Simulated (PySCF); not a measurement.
# MnH₄O₄ (+2): ligand-field states, part 2 of 2

PySCF 2.14.0. Atoms count from 0. Earlier steps stand in the parts before.

## 7. Ligand-field states: state-averaged CASSCF (angle to the S4 axis at 72°)

The job: settings as JSON, then the geometry in Å.

```
{"job": {"kind": "lf", "basis": {"metal": "x2c-TZVPall", "ligand": "x2c-SVPall"}, "nevpt": true, "reuse": true}, "charge": 2, "metal": "Mn", "open_shell": "d1"}
Mn     0.000000     0.000000     0.000000
O      1.065910     1.065910     0.489792
H      0.863374     1.994745     0.656661
O     -1.065910    -1.065910     0.489792
H     -0.863374    -1.994745     0.656661
O     -1.065910     1.065910    -0.489792
H     -1.994745     0.863374    -0.656661
O      1.065910    -1.065910    -0.489792
H      1.994745    -0.863374    -0.656661
```

Level: state-averaged CASSCF of the metal d shell, SC-NEVPT2 on the averaged canonical orbitals, state-interaction spin-orbit coupling.

Standard output:

```text
basis functions 124, electrons 59, active (1e, 5o)
start from the orbitals of the previous structure
stage 1: DIIS on the effective Fock matrix, level shift 0.30
cycle   1  E = -1453.6311387177  dE = -1.454e+03  max|g| = 1.801e+00
cycle   2  E = -1456.9274955002  dE = -3.296e+00  max|g| = 9.547e-01
cycle   3  E = -1455.8079152947  dE =  1.120e+00  max|g| = 1.579e+00
cycle   4  E = -1457.5506745640  dE = -1.743e+00  max|g| = 4.314e-01
cycle   5  E = -1457.6377881504  dE = -8.711e-02  max|g| = 2.850e-01
cycle   6  E = -1457.6786732300  dE = -4.089e-02  max|g| = 1.143e-01
cycle   7  E = -1457.6860997780  dE = -7.427e-03  max|g| = 7.224e-02
cycle   8  E = -1457.6829738743  dE =  3.126e-03  max|g| = 9.817e-02
cycle   9  E = -1457.6782966974  dE =  4.677e-03  max|g| = 1.252e-01
cycle  10  E = -1457.6616039137  dE =  1.669e-02  max|g| = 2.027e-01
cycle  11  E = -1457.5936294928  dE =  6.797e-02  max|g| = 4.147e-01
cycle  12  E = -1457.4360481537  dE =  1.576e-01  max|g| = 6.560e-01
cycle  13  E = -1457.2089141195  dE =  2.271e-01  max|g| = 7.677e-01
cycle  14  E = -1456.9794028873  dE =  2.295e-01  max|g| = 9.344e-01
cycle  15  E = -1456.7520765180  dE =  2.273e-01  max|g| = 1.061e+00
stage 2: quasi-Newton rotations from the point of smallest gradient
cycle  18  E = -1457.6899398536  dE = -3.840e-03  max|g| = 6.604e-02
cycle  19  E = -1457.6927464297  dE = -2.807e-03  max|g| = 3.436e-02
cycle  20  E = -1457.6940297466  dE = -1.283e-03  max|g| = 1.011e-02
cycle  21  E = -1457.6941311662  dE = -1.014e-04  max|g| = 4.156e-03
cycle  22  E = -1457.6941756729  dE = -4.451e-05  max|g| = 2.984e-03
cycle  23  E = -1457.6941950495  dE = -1.938e-05  max|g| = 2.230e-03
cycle  24  E = -1457.6942025460  dE = -7.496e-06  max|g| = 8.965e-04
cycle  25  E = -1457.6942040110  dE = -1.465e-06  max|g| = 7.036e-04
cycle  26  E = -1457.6942048583  dE = -8.473e-07  max|g| = 4.139e-04
cycle  27  E = -1457.6942052007  dE = -3.424e-07  max|g| = 1.958e-04
cycle  28  E = -1457.6942053464  dE = -1.457e-07  max|g| = 1.628e-04
cycle  29  E = -1457.6942054228  dE = -7.638e-08  max|g| = 1.109e-04
cycle  30  E = -1457.6942054736  dE = -5.079e-08  max|g| = 9.019e-05
cycle  31  E = -1457.6942054973  dE = -2.377e-08  max|g| = 5.643e-05
cycle  32  E = -1457.6942055042  dE = -6.825e-09  max|g| = 4.461e-05
cycle  33  E = -1457.6942055059  dE = -1.753e-09  max|g| = 3.852e-05
cycle  34  E = -1457.6942055069  dE = -9.775e-10  max|g| = 1.781e-05
cycle  35  E = -1457.6942055074  dE = -5.598e-10  max|g| = 6.222e-06
converged average energy = -1457.6942055074

 mult deg   label        CASSCF/cm-1   NEVPT2/cm-1
   2   1   2B                  0.0           0.0
   2   1   2A               3996.9        8786.8
   2   2   2E              15328.6       18479.5
   2   1   2B              40501.0       46346.5

spin-orbit levels / cm-1
      0.00  x2  2B 1.00
   8780.86  x2  2A 1.00
  18428.50  x2  2E 1.00
  18551.45  x2  2E 1.00
  46353.19  x2  2B 1.00
```

It took 8.4 s on 1 thread of Arm Neoverse V2, shared host; peak memory 0.29 GiB.

Warnings kept with the result: strongly covalent, metal-shell active space is small for this complex.

Key values:

```
             quantity     value
spin-orbit constant ζ  252 cm⁻¹
```

Powder susceptibility:

| T (K) | χT (cm³ K/mol) | μ(eff) |
| --- | --- | --- |
| 2 | 0.367 | 1.71 |
| 20 | 0.367 | 1.71 |
| 100 | 0.368 | 1.72 |
| 300 | 0.371 | 1.72 |

## 8. Ligand-field states: state-averaged CASSCF (angle to the S4 axis at 80°)

The job: settings as JSON, then the geometry in Å.

```
{"job": {"kind": "lf", "basis": {"metal": "x2c-TZVPall", "ligand": "x2c-SVPall"}, "nevpt": true, "reuse": true}, "charge": 2, "metal": "Mn", "open_shell": "d1"}
Mn     0.000000     0.000000     0.000000
O      1.103737     1.103737     0.275232
H      0.914089     2.045459     0.369002
O     -1.103737    -1.103737     0.275232
H     -0.914089    -2.045459     0.369002
O     -1.103737     1.103737    -0.275232
H     -2.045459     0.914089    -0.369002
O      1.103737    -1.103737    -0.275232
H      2.045459    -0.914089    -0.369002
```

Level: state-averaged CASSCF of the metal d shell, SC-NEVPT2 on the averaged canonical orbitals, state-interaction spin-orbit coupling.

Standard output:

```text
basis functions 124, electrons 59, active (1e, 5o)
start from the orbitals of the previous structure
stage 1: DIIS on the effective Fock matrix, level shift 0.30
cycle   1  E = -1452.7330128689  dE = -1.453e+03  max|g| = 2.137e+00
cycle   2  E = -1455.8394035443  dE = -3.106e+00  max|g| = 9.655e-01
cycle   3  E = -1454.9399659335  dE =  8.994e-01  max|g| = 1.968e+00
cycle   4  E = -1457.3338077757  dE = -2.394e+00  max|g| = 7.227e-01
cycle   5  E = -1457.3432751097  dE = -9.467e-03  max|g| = 7.197e-01
cycle   6  E = -1457.4604672480  dE = -1.172e-01  max|g| = 5.722e-01
cycle   7  E = -1457.5670264200  dE = -1.066e-01  max|g| = 3.507e-01
cycle   8  E = -1457.4199327106  dE =  1.471e-01  max|g| = 6.857e-01
cycle   9  E = -1457.2713571480  dE =  1.486e-01  max|g| = 8.121e-01
cycle  10  E = -1457.2849939076  dE = -1.364e-02  max|g| = 5.728e-01
...
cycle  31  E = -1457.6370897464  dE = -4.676e-05  max|g| = 2.304e-03
cycle  32  E = -1457.6371193879  dE = -2.964e-05  max|g| = 1.894e-03
cycle  33  E = -1457.6371343562  dE = -1.497e-05  max|g| = 1.173e-03
cycle  34  E = -1457.6371390153  dE = -4.659e-06  max|g| = 5.782e-04
cycle  35  E = -1457.6371398484  dE = -8.332e-07  max|g| = 2.702e-04
cycle  36  E = -1457.6371400431  dE = -1.946e-07  max|g| = 1.610e-04
cycle  37  E = -1457.6371401021  dE = -5.901e-08  max|g| = 1.114e-04
cycle  38  E = -1457.6371401037  dE = -1.592e-09  max|g| = 1.496e-04
cycle  39  E = -1457.6371401132  dE = -9.529e-09  max|g| = 5.103e-05
cycle  40  E = -1457.6371401149  dE = -1.666e-09  max|g| = 1.648e-05
cycle  41  E = -1457.6371401154  dE = -5.075e-10  max|g| = 5.469e-06
converged average energy = -1457.6371401154

 mult deg   label        CASSCF/cm-1   NEVPT2/cm-1
   2   1   2B                  0.0           0.0
   2   1   2A               2438.2        3004.7
   2   2   2E              12939.8       16299.9
   2   1   2B              45880.8       55179.1

spin-orbit levels / cm-1
      0.00  x2  2B 1.00
   3002.10  x2  2A 1.00
  16216.69  x2  2E 1.00
  16401.38  x2  2E 1.00
  55185.85  x2  2B 1.00
```

It took 9.1 s on 1 thread of Arm Neoverse V2, shared host; peak memory 0.28 GiB.

Warnings kept with the result: an active orbital is not mainly the metal shell.


## 9. Ligand-field states: state-averaged CASSCF (angle to the S4 axis at 90°)

The job: settings as JSON, then the geometry in Å.

```
{"job": {"kind": "lf", "basis": {"metal": "x2c-TZVPall", "ligand": "x2c-SVPall"}, "nevpt": true, "reuse": true}, "charge": 2, "metal": "Mn", "open_shell": "d1"}
Mn     0.000000     0.000000     0.000000
O      1.120764     1.120764     0.000000
H      0.936916     2.068287     0.000000
O     -1.120764    -1.120764     0.000000
H     -0.936916    -2.068287     0.000000
O     -1.120764     1.120764     0.000000
H     -2.068287     0.936916     0.000000
O      1.120764    -1.120764     0.000000
H      2.068287    -0.936916     0.000000
```

Method: state-averaged CASSCF of the metal d shell, SC-NEVPT2 on the averaged canonical orbitals, state-interaction spin-orbit coupling.

Standard output:

```text
basis functions 124, electrons 59, active (1e, 5o)
start from the orbitals of the previous structure
stage 1: DIIS on the effective Fock matrix, level shift 0.30
cycle   1  E = -1451.0319507263  dE = -1.451e+03  max|g| = 2.326e+00
cycle   2  E = -1455.3767868318  dE = -4.345e+00  max|g| = 9.288e-01
cycle   3  E = -1456.9937074271  dE = -1.617e+00  max|g| = 9.199e-01
cycle   4  E = -1455.3049448623  dE =  1.689e+00  max|g| = 1.119e+00
cycle   5  E = -1452.8729299582  dE =  2.432e+00  max|g| = 2.207e+00
cycle   6  E = -1451.4218899026  dE =  1.451e+00  max|g| = 2.859e+00
cycle   7  E = -1451.2938882292  dE =  1.280e-01  max|g| = 4.135e+00
cycle   8  E = -1451.7864965085  dE = -4.926e-01  max|g| = 3.915e+00
cycle   9  E = -1451.9363228018  dE = -1.498e-01  max|g| = 3.722e+00
cycle  10  E = -1451.7535565659  dE =  1.828e-01  max|g| = 3.811e+00
...
cycle  69  E = -1457.5646510318  dE = -3.269e-09  max|g| = 2.517e-05
cycle  70  E = -1457.5646510362  dE = -4.424e-09  max|g| = 3.602e-05
cycle  71  E = -1457.5646510415  dE = -5.290e-09  max|g| = 3.302e-05
cycle  72  E = -1457.5646510464  dE = -4.821e-09  max|g| = 3.016e-05
cycle  73  E = -1457.5646510502  dE = -3.838e-09  max|g| = 2.386e-05
cycle  74  E = -1457.5646510530  dE = -2.759e-09  max|g| = 2.001e-05
cycle  75  E = -1457.5646510551  dE = -2.179e-09  max|g| = 1.469e-05
cycle  76  E = -1457.5646510566  dE = -1.509e-09  max|g| = 1.735e-05
cycle  77  E = -1457.5646510581  dE = -1.411e-09  max|g| = 1.842e-05
cycle  78  E = -1457.5646510592  dE = -1.176e-09  max|g| = 1.319e-05
cycle  79  E = -1457.5646510600  dE = -7.187e-10  max|g| = 8.200e-06
converged average energy = -1457.5646510600

 mult deg   label        CASSCF/cm-1   NEVPT2/cm-1
   2   1   2Ag                 0.0           0.0
   2   1   2Bg            -10915.4       61374.3
   2   2   2Eg              7403.1       76307.8
   2   1   2Bg             33678.0      117096.0

spin-orbit levels / cm-1
      0.00  x2  2Ag 1.00
  61369.10  x2  2Bg 1.00
  76168.96  x2  2Eg 1.00
  76449.07  x2  2Eg 1.00
 117098.81  x2  2Bg 1.00
```

Wall time 16 s (1 thread of Arm Neoverse V2, shared host); peak memory 0.29 GiB.

Warnings kept with the result: an active orbital is not mainly the metal shell.

An active orbital is only 0 % metal, under the run's own bar for a metal shell, so levels, ζ, ground spin and magnetism of this run may not be those of the metal's shell and are not read here.

## 10. Ligand field across the series

From the NEVPT2 states (cm⁻¹; the spread is that of the fitted one-electron ligand-field levels):

```csv
step,setting,ground state,next state,orbital spread,ζ,"μ(eff), 300 K"
5,angle to the S4 axis at 60,2B,2A at 13557,32969,239,1.72
6,angle to the S4 axis at 65,2B,2A at 11796,38206,243,1.72
7,angle to the S4 axis at 72,2B,2A at 8787,46346,252,1.72
```

## 11. Summary of results

The summary covers parts 1 to 2.

| quantity | value |
| --- | --- |
| spin-orbit constant ζ (step 5, state-averaged CASSCF (angle to the S4 axis at 60°)) | 239 cm⁻¹ |
| ground multiplicity, μ(eff) at 300 K (step 5, 4 donors at 1.58 Å) | 2, 1.72 μB |
| ground multiplicity, μ(eff) at 300 K (step 6, 4 donors at 1.58 Å) | 2, 1.72 μB |
| ground multiplicity, μ(eff) at 300 K (step 7, 4 donors at 1.58 Å) | 2, 1.72 μB |

What this shows: Steps 2, 3, 4, 8, 9 are set aside: its active space failed the test for the metal's shell. In step 5 ζ is 46 % of the free ion's 518 cm⁻¹: an effective value, diluted by mixing with the ligands. In step 5, χT goes from 0.37 at 2 K to 0.37 cm³ K/mol at 300 K: nearly flat, so one level governs the whole range. The spread of the ligand-field levels runs from 32969 cm⁻¹ (angle to the S4 axis at 60) to 46346 cm⁻¹ (angle to the S4 axis at 72); μ(eff) at 300 K: 1.72 μB. The bonding is strongly covalent, and an active space of the metal's shell alone is small for it, so these values are rough.
